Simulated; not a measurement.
**ZrPRu: energy over the lattice constants a and c**

Method: DFT PBE, scalar-relativistic, plane waves, PAW.

**1. Starting point**

The structure is hexagonal, space group P-62m (No. 189). The conventional cell has a = 6.454 Å, b = 6.454 Å, c = 3.801 Å, α = 90.00°, β = 90.00°, γ = 120.00°. Zr (site symmetry m2m) has 5 P at 2.68 to 2.72 Å and 6 Ru at 2.90 to 3.01 Å as nearest neighbours. P (site symmetry -6) is surrounded by 3 Ru at 2.49 Å and 6 Zr at 2.72 Å. P (site symmetry -62m) is surrounded by 6 Ru at 2.47 Å and 3 Zr at 2.68 Å. Around Ru (site symmetry m2m) lie 4 P at 2.47 to 2.49 Å and 2 Ru at 2.73 Å.

Coordinates:

```cif
data_structure
_symmetry_space_group_name_H-M 'P-62m'
_symmetry_Int_Tables_number 189
_cell_length_a 6.4544
_cell_length_b 6.4544
_cell_length_c 3.8010
_cell_angle_alpha 90.000
_cell_angle_beta 90.000
_cell_angle_gamma 120.000
_cell_volume 137.13
loop_
_atom_site_label
_atom_site_type_symbol
_atom_site_symmetry_multiplicity
_atom_site_Wyckoff_symbol
_atom_site_fract_x
_atom_site_fract_y
_atom_site_fract_z
_atom_site_occupancy
Zr1 Zr 3 f 0.41593 0.41593 0.00000 1
P1 P 2 d 0.66667 0.33333 0.50000 1
P2 P 1 a 0.00000 0.00000 0.00000 1
Ru1 Ru 3 g 0.75561 0.75561 0.50000 1
```

The structure comes from the Materials Project (structure only). Such an entry need not be the stable form.

**5. Setting up the map**

The energy is mapped over the lattice constants a and c of the conventional cell.

The axes are (1) lattice constant a (and b): 7 values from 6.020 to 6.927 Å; (2) lattice constant c: 7 values from 3.506 to 4.115 Å.

Nothing else is relaxed (fractional coordinates fixed). Energies count from the relaxed crystal. Points are written as (first, second).

(The set-up runs are not shown.)

**6. The run at (6.927 Å, 4.115 Å)**

Contents of input.yaml:

```yaml
crystal:
  lattice:
    - [6.9267, 0.0, 0.0]
    - [-3.46335, 5.9986981644, 0.0]
    - [0.0, 0.0, 4.1151]
  atoms:
    - { symbol: Zr, position: [0.4156112565, 0.4156112565, 0.0] }
    - { symbol: Zr, position: [0.5843887435, 0.0, 0.0] }
    - { symbol: Zr, position: [0.0, 0.5843887435, 0.0] }
    - { symbol: P, position: [0.6666666667, 0.3333333333, 0.5] }
    - { symbol: P, position: [0.3333333333, 0.6666666667, 0.5] }
    - { symbol: P, position: [0.0, 0.0, 0.0] }
    - { symbol: Ru, position: [0.7555550948, 0.7555550948, 0.5] }
    - { symbol: Ru, position: [0.2444449052, 0.0, 0.5] }
    - { symbol: Ru, position: [0.0, 0.2444449052, 0.5] }
basis:
  ecutwfc: 420
kpoints:
  mp_grid: { grid: [9, 9, 10] }
hamiltonian:
  xc: pbe
scf:
  occupations: { method: gaussian, width: 0.15 }
output:
  forces: true
  stress: true
  eigenvalues: true
```

Started as:

```
dft run input.yaml --threads 4 --pin off --max-ram 8192MiB --backend cpu --events-out ev --progress --plain --runs-dir out
```

What time and memory should one allow on 4 threads of Arm Neoverse V2, shared host?

About 19 s, with a peak of 0.85 GiB.
